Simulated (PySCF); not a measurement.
# GeCl₄: a look at the electrons, part 4 of 4

Aim: take GeCl₄ and localise its valence orbitals, measure its response to a uniform field, compute its lowest excited states, analyse its density (charges, bond critical points, surface potential) and pull one bond apart with RHF, UHF and CASSCF.

PySCF 2.14.0; Gaussian basis, gas phase. The steps go on from the part before.

### Step 10. Stretching a bond (cc-pvdz)

Input file input.py:

```python
import numpy as np
from pyscf import gto, scf, mcscf

mol = gto.M(atom='''
Cl     1.22826     0.67457     1.60045
Ge    -0.00022     0.00027     0.00032
Cl     1.22873    -0.67433    -1.60059
Cl    -1.22801    -1.60119     0.67410
Cl    -1.22857     1.60045    -0.67456
''', basis='cc-pvdz', charge=0, spin=0, verbose=4)
# stretch the bond between atoms 2 and 4, from long to short, fragments rigid
a, b, move = 1, 3, [3]
xyz = mol.atom_coords(unit='Angstrom')
u = xyz[b] - xyz[a]
r0 = np.linalg.norm(u)
rows, last, dm_u = [], None, None
for r in [6.22, 4.88, 4.0, 3.44, 3.0, 2.66, 2.44, 2.22, 2.04]:
    new = xyz.copy()
    new[move] += u / r0 * (r - r0)
    m = mol.set_geom_(new, unit='Angstrom', inplace=False)
    rhf = scf.RHF(m).density_fit(auxbasis='def2-universal-jkfit').run()
    uhf = scf.UHF(m).density_fit(auxbasis='def2-universal-jkfit').newton()
    if dm_u is None:
        c = rhf.mo_coeff
        h = m.nelectron // 2 - 1
        ca, cb = c.copy(), c.copy()
        ca[:, h], cb[:, h] = (c[:, h] + c[:, h + 1]) / 2**.5, (c[:, h] - c[:, h + 1]) / 2**.5
        dm_u = np.array([x[:, :h + 1] @ x[:, :h + 1].T for x in (ca, cb)])
    uhf.kernel(dm0=dm_u)
    for _ in range(3):
        c, _, stable, _ = uhf.stability(return_status=True)
        if stable:
            break
        uhf.kernel(c, uhf.mo_occ)
    dm_u = uhf.make_rdm1()
    mc = mcscf.CASSCF(rhf, 2, 2)
    mc.natorb = True
    mc.fix_spin_(ss=0)
    guess = mcscf.addons.make_natural_orbitals(uhf)[1] if last is None else mcscf.project_init_guess(mc, last.mo_coeff, last.mol)
    mc.kernel(guess)
    last = mc
    act = slice(mc.ncore, mc.ncore + mc.ncas)
    print('r %.3f  RHF %.6f  UHF %.6f  <S^2> %.3f  CASSCF %.6f  occupations' % (r, rhf.e_tot, uhf.e_tot, uhf.spin_square()[0], mc.e_tot), mc.mo_occ[act].round(4))
    rows.append((new, rhf.e_tot, uhf.e_tot, uhf.spin_square()[0], mc.e_tot, mc.mo_occ[act], mc.mo_coeff[:, act], dm_u[0] - dm_u[1], rhf.converged and uhf.converged and mc.converged))
    np.savez('result.npz', **{k: [row[i] for row in rows] for i, k in enumerate('xyz rhf uhf s2 cas occ c spin ok'.split())})
```

Launch:

```sh
OMP_NUM_THREADS=1 python input.py
```

Output:

```text
[ENV] PYSCF_TMPDIR <dir>
[ENV] PYSCF_MAX_MEMORY 1650
[INPUT] verbose = 4
[INPUT] num. atoms = 5
[INPUT] num. electrons = 100
[INPUT] charge = 0
[INPUT] spin (= nelec alpha-beta = 2S) = 0
[INPUT] symmetry False subgroup None
[INPUT] Mole.unit = angstrom
[INPUT] Symbol           X                Y                Z      unit          X                Y                Z       unit  Magmom
[INPUT]  1 Cl     1.228260000000   0.674570000000   1.600450000000 AA    2.321075009758   1.274752551848   3.024412176060 Bohr   0.0
[INPUT]  2 Ge    -0.000220000000   0.000270000000   0.000320000000 AA   -0.000415739747   0.000510226054   0.000604712360 Bohr   0.0
[INPUT]  3 Cl     1.228730000000  -0.674330000000  -1.600590000000 AA    2.321963181037  -1.274299017578  -3.024676737718 Bohr   0.0
[INPUT]  4 Cl    -1.228010000000  -1.601190000000   0.674100000000 AA   -2.320602578227  -3.025810573392   1.273864380569 Bohr   0.0
[INPUT]  5 Cl    -1.228570000000   1.600450000000  -0.674560000000 AA   -2.321660824857   3.024412176060  -1.274733654587 Bohr   0.0

nuclear repulsion = 805.389842354805
number of shells = 26
number of NR pGTOs = 241
number of NR cGTOs = 99
basis = cc-pvdz
ecp = {}
New geometry
   1 Cl     1.228260000000   0.674570000000   1.600450000000 AA    2.321075009758   1.274752551848   3.024412176060 Bohr
   2 Ge    -0.000220000000   0.000270000000   0.000320000000 AA   -0.000415739747   0.000510226054   0.000604712360 Bohr
   3 Cl     1.228730000000  -0.674330000000  -1.600590000000 AA    2.321963181037  -1.274299017578  -3.024676737718 Bohr
   4 Cl    -3.589863778620  -4.681858805177   1.970225427767 AA   -6.783859366088  -8.847430895668   3.723186462134 Bohr
   5 Cl    -1.228570000000   1.600450000000  -0.674560000000 AA   -2.321660824857   3.024412176060  -1.274733654587 Bohr

******** <class 'pyscf.df.df_jk.DFRHF'> ********
method = DFRHF
initial guess = minao
damping factor = 0
level_shift factor = 0
DIIS = <class 'pyscf.scf.diis.CDIIS'>
diis_start_cycle = 1
diis_space = 8
diis_damp = 0
SCF conv_tol = 1e-09
SCF conv_tol_grad = None
SCF max_cycles = 50
direct_scf = False
Set gradient conv threshold to 3.16228e-05
Initial guess from minao.
******** <class 'pyscf.df.df.DF'> ********
auxbasis = def2-universal-jkfit
init E= -3912.93169928981
  HOMO = -0.43475652409252  LUMO = -0.171389685085099  gap/eV = 7.16658
cycle= 1 E= -3913.06148398194  delta_E= -0.13  |g|= 0.703  |ddm|= 1.74

WARN: HOMO -0.148412250437389 == LUMO -0.148412175681343

cycle= 2 E= -3912.63169803491  delta_E= 0.43  |g|= 1.09  |ddm|= 2.49
  HOMO = -0.299648461231663  LUMO = -0.216146250146869  gap/eV = 2.27221
cycle= 3 E= -3913.20219874885  delta_E= -0.571  |g|= 0.317  |ddm|= 2.33
  HOMO = -0.244186972833687  LUMO = -0.217031376759818  gap/eV = 0.73894
cycle= 4 E= -3913.22275701715  delta_E= -0.0206  |g|= 0.196  |ddm|= 0.187
  HOMO = -0.228261117892015  LUMO = -0.212230883341649  gap/eV = 0.43620
cycle= 5 E= -3912.82883640043  delta_E= 0.394  |g|= 0.746  |ddm|=  2.4
  HOMO = -0.226127944671549  LUMO = -0.223668825563084  gap/eV = 0.06692
cycle= 6 E= -3913.2341030971  delta_E= -0.405  |g|= 0.0924  |ddm|= 2.39
  HOMO = -0.223833740446317  LUMO = -0.214050059456306  gap/eV = 0.26623
cycle= 7 E= -3912.83242664662  delta_E= 0.402  |g|= 0.738  |ddm|= 2.41
  HOMO = -0.223889697543268  LUMO = -0.214218350905257  gap/eV = 0.26317
cycle= 8 E= -3912.83426427052  delta_E= -0.00184  |g|= 0.738  |ddm|= 0.0913
  HOMO = -0.223887210990167  LUMO = -0.214238675371767  gap/eV = 0.26255
cycle= 9 E= -3912.83214355434  delta_E= 0.00212  |g|= 0.739  |ddm|= 0.106
  HOMO = -0.223868538805937  LUMO = -0.214123647542735  gap/eV = 0.26517
cycle= 10 E= -3912.83196615327  delta_E= 0.000177  |g|= 0.739  |ddm|= 0.0223
  HOMO = -0.22364291393861  LUMO = -0.215341757132174  gap/eV = 0.22589
cycle= 11 E= -3912.83439100518  delta_E= -0.00242  |g|= 0.734  |ddm|= 0.0101
  HOMO = -0.222537680776618  LUMO = -0.211806350730449  gap/eV = 0.29201
cycle= 12 E= -3912.82809826085  delta_E= 0.00629  |g|= 0.746  |ddm|= 0.0306
  HOMO = -0.235023610655434  LUMO = -0.219731545229272  gap/eV = 0.41612
cycle= 13 E= -3913.23178503852  delta_E= -0.404  |g|= 0.127  |ddm|= 2.41
  HOMO = -0.224686307814411  LUMO = -0.220169649422492  gap/eV = 0.12290
cycle= 14 E= -3912.90467373897  delta_E= 0.327  |g|= 0.708  |ddm|= 2.34
  HOMO = -0.241692462981248  LUMO = -0.217969778746106  gap/eV = 0.64553
cycle= 15 E= -3913.23218407287  delta_E= -0.328  |g|= 0.138  |ddm|=  2.3
  HOMO = -0.237584424151754  LUMO = -0.219102248093345  gap/eV = 0.50293
cycle= 16 E= -3913.23918486501  delta_E= -0.007  |g|= 0.112  |ddm|= 0.508
  HOMO = -0.267740450335157  LUMO = -0.186093426360983  gap/eV = 2.22173
cycle= 17 E= -3913.24526633425  delta_E= -0.00608  |g|= 0.223  |ddm|= 1.19
  HOMO = -0.242829634873086  LUMO = -0.212019474597358  gap/eV = 0.83839
cycle= 18 E= -3913.26489731042  delta_E= -0.0196  |g|= 0.029  |ddm|= 0.551
  HOMO = -0.244599313906517  LUMO = -0.212843678407373  gap/eV = 0.86411
cycle= 19 E= -3913.25921110725  delta_E= 0.00569  |g|= 0.0627  |ddm|= 0.196
  HOMO = -0.258591236212335  LUMO = -0.205413486587641  gap/eV = 1.44704
cycle= 20 E= -3913.26279103408  delta_E= -0.00358  |g|= 0.061  |ddm|= 0.142
  HOMO = -0.28933115509079  LUMO = -0.184052928849784  gap/eV = 2.86477
cycle= 21 E= -3913.26684307522  delta_E= -0.00405  |g|= 0.0231  |ddm|= 0.273
  HOMO = -0.282663060708352  LUMO = -0.188163200463682  gap/eV = 2.57147
cycle= 22 E= -3913.26697738089  delta_E= -0.000134  |g|= 0.0126  |ddm|= 0.0238
  HOMO = -0.281526064054433  LUMO = -0.18897999167093  gap/eV = 2.51831
cycle= 23 E= -3913.26697182351  delta_E= 5.56e-06  |g|= 0.0133  |ddm|= 0.00921
  HOMO = -0.281280062522031  LUMO = -0.189123415081878  gap/eV = 2.50771
cycle= 24 E= -3913.26698615784  delta_E= -1.43e-05  |g|= 0.0126  |ddm|= 0.00713
  HOMO = -0.281039909889477  LUMO = -0.189209283738773  gap/eV = 2.49884
cycle= 25 E= -3913.26698701295  delta_E= -8.55e-07  |g|= 0.0111  |ddm|= 0.0109
  HOMO = -0.280722981669667  LUMO = -0.189211848667389  gap/eV = 2.49014
cycle= 26 E= -3913.26695868764  delta_E= 2.83e-05  |g|= 0.0091  |ddm|= 0.0391
  HOMO = -0.280637437353388  LUMO = -0.189172506150358  gap/eV = 2.48889
cycle= 27 E= -3913.26697747198  delta_E= -1.88e-05  |g|= 0.00837  |ddm|= 0.0122
  HOMO = -0.279247129781284  LUMO = -0.189772313938638  gap/eV = 2.43473
cycle= 28 E= -3913.26696307666  delta_E= 1.44e-05  |g|= 0.0019  |ddm|= 0.0341
  HOMO = -0.278827290646853  LUMO = -0.189937983393001  gap/eV = 2.41880
cycle= 29 E= -3913.26697665901  delta_E= -1.36e-05  |g|= 0.00181  |ddm|= 0.013
  HOMO = -0.278857997326778  LUMO = -0.189971138001272  gap/eV = 2.41873
cycle= 30 E= -3913.26696134839  delta_E= 1.53e-05  |g|= 0.00164  |ddm|= 0.014
  HOMO = -0.278836771786853  LUMO = -0.18994647104016  gap/eV = 2.41883
cycle= 31 E= -3913.26694739724  delta_E= 1.4e-05  |g|= 0.00171  |ddm|= 0.0122
  HOMO = -0.278810403934431  LUMO = -0.189912578664308  gap/eV = 2.41903
cycle= 32 E= -3913.26696082629  delta_E= -1.34e-05  |g|= 0.00191  |ddm|= 0.0125
  HOMO = -0.277805939012596  LUMO = -0.189270122538596  gap/eV = 2.40918
cycle= 33 E= -3913.2667302198  delta_E= 0.000231  |g|= 0.00999  |ddm|= 0.153
  HOMO = -0.276143860379462  LUMO = -0.187495272490477  gap/eV = 2.41225
cycle= 34 E= -3913.26662684727  delta_E= 0.000103  |g|= 0.0303  |ddm|= 0.392
  HOMO = -0.278814198099565  LUMO = -0.189969150960954  gap/eV = 2.41760
cycle= 35 E= -3913.26700339536  delta_E= -0.000377  |g|= 0.0021  |ddm|= 0.21
  HOMO = -0.278628318360694  LUMO = -0.189762341388307  gap/eV = 2.41817
cycle= 36 E= -3913.26707633705  delta_E= -7.29e-05  |g|= 0.00417  |ddm|= 0.0709
  HOMO = -0.278820670348015  LUMO = -0.190014386975823  gap/eV = 2.41654
cycle= 37 E= -3913.26696339659  delta_E= 0.000113  |g|= 0.00178  |ddm|= 0.107
  HOMO = -0.262558609746481  LUMO = -0.166159714991788  gap/eV = 2.62315
cycle= 38 E= -3913.23395598612  delta_E= 0.033  |g|= 0.225  |ddm|= 0.83
  HOMO = -0.258697419424124  LUMO = -0.152711544261207  gap/eV = 2.88402
cycle= 39 E= -3913.20708767481  delta_E= 0.0269  |g|= 0.302  |ddm|= 0.217
  HOMO = -0.257747158416939  LUMO = -0.148220829556995  gap/eV = 2.98036
cycle= 40 E= -3913.19866931951  delta_E= 0.00842  |g|= 0.321  |ddm|= 0.0583
  HOMO = -0.261230746140737  LUMO = -0.162130623545717  gap/eV = 2.69665
cycle= 41 E= -3913.22580664306  delta_E= -0.0271  |g|= 0.252  |ddm|= 0.191
  HOMO = -0.269413130818305  LUMO = -0.179966352083932  gap/eV = 2.43397
cycle= 42 E= -3913.25853312105  delta_E= -0.0327  |g|= 0.111  |ddm|= 0.412
  HOMO = -0.277384078789265  LUMO = -0.189102565508621  gap/eV = 2.40226
cycle= 43 E= -3913.26672423364  delta_E= -0.00819  |g|= 0.0135  |ddm|= 0.418
  HOMO = -0.278028413940159  LUMO = -0.189570472740563  gap/eV = 2.40706
cycle= 44 E= -3913.26682582051  delta_E= -0.000102  |g|= 0.00734  |ddm|= 0.0233
  HOMO = -0.278720289489815  LUMO = -0.190083119561355  gap/eV = 2.41194
cycle= 45 E= -3913.26683793924  delta_E= -1.21e-05  |g|= 0.00153  |ddm|= 0.0282
  HOMO = -0.278627496727487  LUMO = -0.190038752620772  gap/eV = 2.41062
cycle= 46 E= -3913.26678365346  delta_E= 5.43e-05  |g|= 0.00188  |ddm|= 0.0509
  HOMO = -0.265550742041666  LUMO = -0.17305589768264  gap/eV = 2.51691
cycle= 47 E= -3913.24718546935  delta_E= 0.0196  |g|= 0.173  |ddm|= 0.691
  HOMO = -0.266084785693289  LUMO = -0.174191767792389  gap/eV = 2.50054
cycle= 48 E= -3913.24917499681  delta_E= -0.00199  |g|= 0.163  |ddm|= 0.0272
  HOMO = -0.266060922495176  LUMO = -0.174142327285517  gap/eV = 2.50123
cycle= 49 E= -3913.24901863911  delta_E= 0.000156  |g|= 0.164  |ddm|= 0.00862
  HOMO = -0.268799460511567  LUMO = -0.179156527491733  gap/eV = 2.43931
cycle= 50 E= -3913.25712697405  delta_E= -0.00811  |g|= 0.12  |ddm|= 0.131
SCF not converged.
...
******** <class 'pyscf.mcscf.df.DFCASSCF'> ********
CAS (1e+1e, 2o), ncore = 49, nvir = 48
max_cycle_macro = 50
max_cycle_micro = 4
conv_tol = 1e-07
conv_tol_grad = None
orbital rotation max_stepsize = 0.02
orbital rotation threshold for CI restart = 0.01
augmented hessian ah_max_cycle = 30
augmented hessian ah_conv_tol = 1e-12
augmented hessian ah_linear dependence = 1e-14
augmented hessian ah_level shift = 1e-08
augmented hessian ah_start_tol = 2.5
augmented hessian ah_start_cycle = 3
augmented hessian ah_grad_trust_region = 3
kf_trust_region = 3
kf_interval = 4
ci_response_space = 4
ci_grad_trust_region = 3
with_dep4 0
natorb = True
canonicalization = True
sorting_mo_energy = False
ao2mo_level = 2
internal_rotation = False
******** <class 'pyscf.fci.addons.SpinPenaltyFCISolver'> ********
max. cycles = 50
conv_tol = 1e-08
davidson only = True
linear dependence = 1e-12
level shift = 0.001
max iter space = 12
nroots = 1
pspace_size = 400
spin = None
DFCASCI/DFCASSCF: density fitting for JK matrix and 2e integral transformation
CASCI E = -3913.48901130311  S^2 = 0.0000000
Set conv_tol_grad to 0.000316228
macro iter   1 ( 15 JK    4 micro), CASSCF E = -3913.53297553348  dE = -4.39642304e-02  S^2 = 0.0000000
               |grad[o]|=0.979  |grad[c]|=0.0382  |ddm|=0.00488  |maxRot[o]|=0.136
macro iter   2 ( 21 JK    4 micro), CASSCF E = -3913.53325061702  dE = -2.75083543e-04  S^2 = 0.0000000
               |grad[o]|=0.0821  |grad[c]|=0.00323  |ddm|=0.00107  |maxRot[o]|=0.0307
macro iter   3 ( 21 JK    4 micro), CASSCF E = -3913.53325211649  dE = -1.49946982e-06  S^2 = 0.0000000
               |grad[o]|=0.00374  |grad[c]|=0.00292  |ddm|=0.000907  |maxRot[o]|=0.00152
macro iter   4 ( 21 JK    4 micro), CASSCF E = -3913.53325225052  dE = -1.34032689e-07  S^2 = 0.0000000
               |grad[o]|=0.00217  |grad[c]|=0.00291  |ddm|=0.00103  |maxRot[o]|=0.000731
macro iter   5 ( 21 JK    4 micro), CASSCF E = -3913.53325226050  dE = -9.97306415e-09  S^2 = 0.0000000
               |grad[o]|=0.00214  |grad[c]|=0.00291  |ddm|=0.00106  |maxRot[o]|=0.000398
macro iter   6 ( 21 JK    4 micro), CASSCF E = -3913.53331719695  dE = -6.49364497e-05  S^2 = 0.0000000
               |grad[o]|=0.00214  |grad[c]|=0.00195  |ddm|=0.000862  |maxRot[o]|=0.048
macro iter   7 ( 18 JK    4 micro), CASSCF E = -3913.53333469303  dE = -1.74960837e-05  S^2 = 0.0000000
               |grad[o]|=0.00159  |grad[c]|=0.00176  |ddm|=0.000672  |maxRot[o]|=0.0176
macro iter   8 ( 14 JK    4 micro), CASSCF E = -3913.53334579706  dE = -1.11040345e-05  S^2 = 0.0000000
               |grad[o]|=0.00113  |grad[c]|=0.00117  |ddm|=0.000453  |maxRot[o]|=0.0148
macro iter   9 ( 10 JK    3 micro), CASSCF E = -3913.53335898229  dE = -1.31852280e-05  S^2 = 0.0000000
               |grad[o]|=0.000836  |grad[c]|=0.00104  |ddm|=0.000403  |maxRot[o]|=0.0382
macro iter  10 (  3 JK    1 micro), CASSCF E = -3913.53335905875  dE = -7.64571269e-08  S^2 = 0.0000000
               |grad[o]|=0.000243  |grad[c]|=6.99e-05  |ddm|=3.25e-05  |maxRot[o]|=0.000919
1-step CASSCF converged in  10 macro (165 JK  36 micro) steps
CASSCF canonicalization
Natural occ [1.98572534 0.01427466]
Natural orbital (expansion on meta-Lowdin AOs) in CAS space
               #1        #2
0 Cl 1s         -0.00004  -0.00004
0 Cl 2s         -0.00019  -0.00018
0 Cl 3s         -0.02167  -0.02486
0 Cl 4s         -0.00412  -0.01128
0 Cl 2px        -0.00015  -0.00026
0 Cl 2py        -0.00012  -0.00018
0 Cl 2pz        -0.00010  -0.00025
0 Cl 3px         0.04804   0.09294
0 Cl 3py         0.04309   0.07989
0 Cl 3pz         0.02155   0.05015
0 Cl 4px         0.00981   0.01866
0 Cl 4py         0.01265   0.02482
0 Cl 4pz        -0.00504  -0.01145
0 Cl 3dxy        0.00112  -0.00393
0 Cl 3dyz       -0.00143  -0.00825
0 Cl 3dz^2      -0.00177   0.00021
0 Cl 3dxz       -0.00210  -0.00900
0 Cl 3dx2-y2    -0.00077  -0.00308
1 Ge 1s         -0.00037  -0.00040
1 Ge 2s          0.00148   0.00147
1 Ge 3s          0.00210  -0.00009
1 Ge 4s          0.25040   0.40034
1 Ge 5s         -0.04232  -0.11408
1 Ge 2px        -0.00033  -0.00035
1 Ge 2py        -0.00043  -0.00046
1 Ge 2pz         0.00018   0.00019
1 Ge 3px         0.00148   0.00139
1 Ge 3py         0.00193   0.00181
1 Ge 3pz        -0.00081  -0.00076
1 Ge 4px        -0.15600  -0.21921
1 Ge 4py        -0.20339  -0.28576
1 Ge 4pz         0.08565   0.12039
1 Ge 5px         0.04841   0.15349
1 Ge 5py         0.06313   0.20018
1 Ge 5pz        -0.02657  -0.08424
1 Ge 3dxy        0.00856   0.00207
1 Ge 3dyz       -0.00470  -0.00113
1 Ge 3dz^2      -0.00398  -0.00096
1 Ge 3dxz       -0.00360  -0.00086
1 Ge 3dx2-y2    -0.00230  -0.00056
1 Ge 4dxy        0.04403   0.14164
1 Ge 4dyz       -0.02417  -0.07778
1 Ge 4dz^2      -0.02044  -0.06575
1 Ge 4dxz       -0.01854  -0.05966
1 Ge 4dx2-y2    -0.01182  -0.03800
2 Cl 1s         -0.00004  -0.00004
2 Cl 2s         -0.00019  -0.00018
2 Cl 3s         -0.02167  -0.02483
2 Cl 4s         -0.00413  -0.01128
2 Cl 2px        -0.00015  -0.00026
2 Cl 2py        -0.00001   0.00005
2 Cl 2pz         0.00016   0.00031
2 Cl 3px         0.04803   0.09287
2 Cl 3py         0.01462   0.01982
2 Cl 3pz        -0.04589  -0.09217
2 Cl 4px         0.00982   0.01867
2 Cl 4py         0.01243   0.02552
2 Cl 4pz        -0.00554  -0.00977
2 Cl 3dxy        0.00228   0.00369
2 Cl 3dyz       -0.00195  -0.00155
2 Cl 3dz^2      -0.00130  -0.00572
2 Cl 3dxz        0.00066   0.00909
2 Cl 3dx2-y2    -0.00051  -0.00650
3 Cl 1s         -0.00010  -0.00012
3 Cl 2s         -0.01392  -0.00079
3 Cl 3s         -0.32471  -0.19808
3 Cl 4s         -0.02079  -0.20093
3 Cl 2px        -0.00070   0.00070
3 Cl 2py        -0.00091   0.00092
3 Cl 2pz         0.00038  -0.00039
3 Cl 3px         0.49103  -0.24805
3 Cl 3py         0.64067  -0.32360
3 Cl 3pz        -0.26936   0.13609
3 Cl 4px        -0.01800   0.10525
3 Cl 4py        -0.02348   0.13734
3 Cl 4pz         0.00988  -0.05774
3 Cl 3dxy        0.05043   0.35298
3 Cl 3dyz       -0.02767  -0.19363
3 Cl 3dz^2      -0.02343  -0.16404
3 Cl 3dxz       -0.02121  -0.14841
3 Cl 3dx2-y2    -0.01357  -0.09500
4 Cl 1s         -0.00004  -0.00004
4 Cl 2s         -0.00019  -0.00018
4 Cl 3s         -0.02168  -0.02487
4 Cl 4s         -0.00412  -0.01129
4 Cl 2px         0.00005   0.00016
4 Cl 2py        -0.00020  -0.00034
4 Cl 2pz         0.00008   0.00015
4 Cl 3px        -0.00375  -0.01639
4 Cl 3py         0.06260   0.12109
4 Cl 3pz        -0.02638  -0.05105
4 Cl 4px         0.00943   0.01995
4 Cl 4py         0.01279   0.02434
4 Cl 4pz        -0.00539  -0.01025
4 Cl 3dxy        0.00308   0.00894
4 Cl 3dyz       -0.00018   0.00504
4 Cl 3dz^2       0.00007   0.00149
4 Cl 3dxz       -0.00130  -0.00377
4 Cl 3dx2-y2    -0.00046   0.00724
<CAS-nat-orb|mo-hf>  50     39       0.52610005
<CAS-nat-orb|mo-hf>  50     40       0.72550329
<CAS-nat-orb|mo-hf>  50     45       0.43288238
<CAS-nat-orb|mo-hf>  51     51       0.51048971
<CAS-nat-orb|mo-hf>  51     58       0.51050488
CASSCF energy = -3913.53335905875
CASCI E = -3913.53335905875  E(CI) = -1.74486924899884  S^2 = 0.0000000
r 2.040  RHF -3913.523891  UHF -3913.523891  <S^2> -0.000  CASSCF -3913.533359  occupations [1.9857 0.0143]
```

Wall time 5.5 min (1 thread of Intel Xeon 6975P-C (Granite Rapids), shared host); peak memory 0.38 GiB.

### Step 11. Analysis of result.npz

Energies in eV, each from its own lowest point:

```csv
Ge2–Cl4 (Å),RHF,UHF,CASSCF,⟨S²⟩ (UHF),unpaired electrons (CASSCF)
4.88,6.19,2.68,3.17,1.01,2.00
4.00,5.04,2.69,3.20,0.99,2.00
3.44,3.83,2.60,2.75,0.90,0.77
3.00,2.53,2.25,1.99,0.58,0.18
2.66,1.34,1.34,1.08,0.00,0.04
2.44,0.56,0.56,0.45,0.00,0.01
2.22,0.00,0.00,0.00,0.00,0.00
2.04,0.00,0.00,0.07,0.00,0.00
```

### Step 12. Outcome

What follows sums up all 4 parts.

| quantity | value |
| --- | --- |
| localised occupied orbitals above −45 eV (CAM-B3LYP/cc-pvdz) | 21 |
| polarisability along the field (HF/cc-pvdz) | 57.8 bohr³ |
| lowest singlet excitation (PBE0/def2-svp) | 5.90 eV |
| dipole moment (M06-2X/def2-tzvp) | 0.01 D |
| HOMO, LUMO (M06-2X/def2-tzvp) | -11.05, -1.14 eV |

In words: At M06-2X/def2-tzvp: The highest Hirshfeld charge is on Ge2 (+0.45 e), the lowest on Cl1, Cl3, Cl4 and Cl5 (−0.11 e). All values hold at the given geometry, in the gas phase.
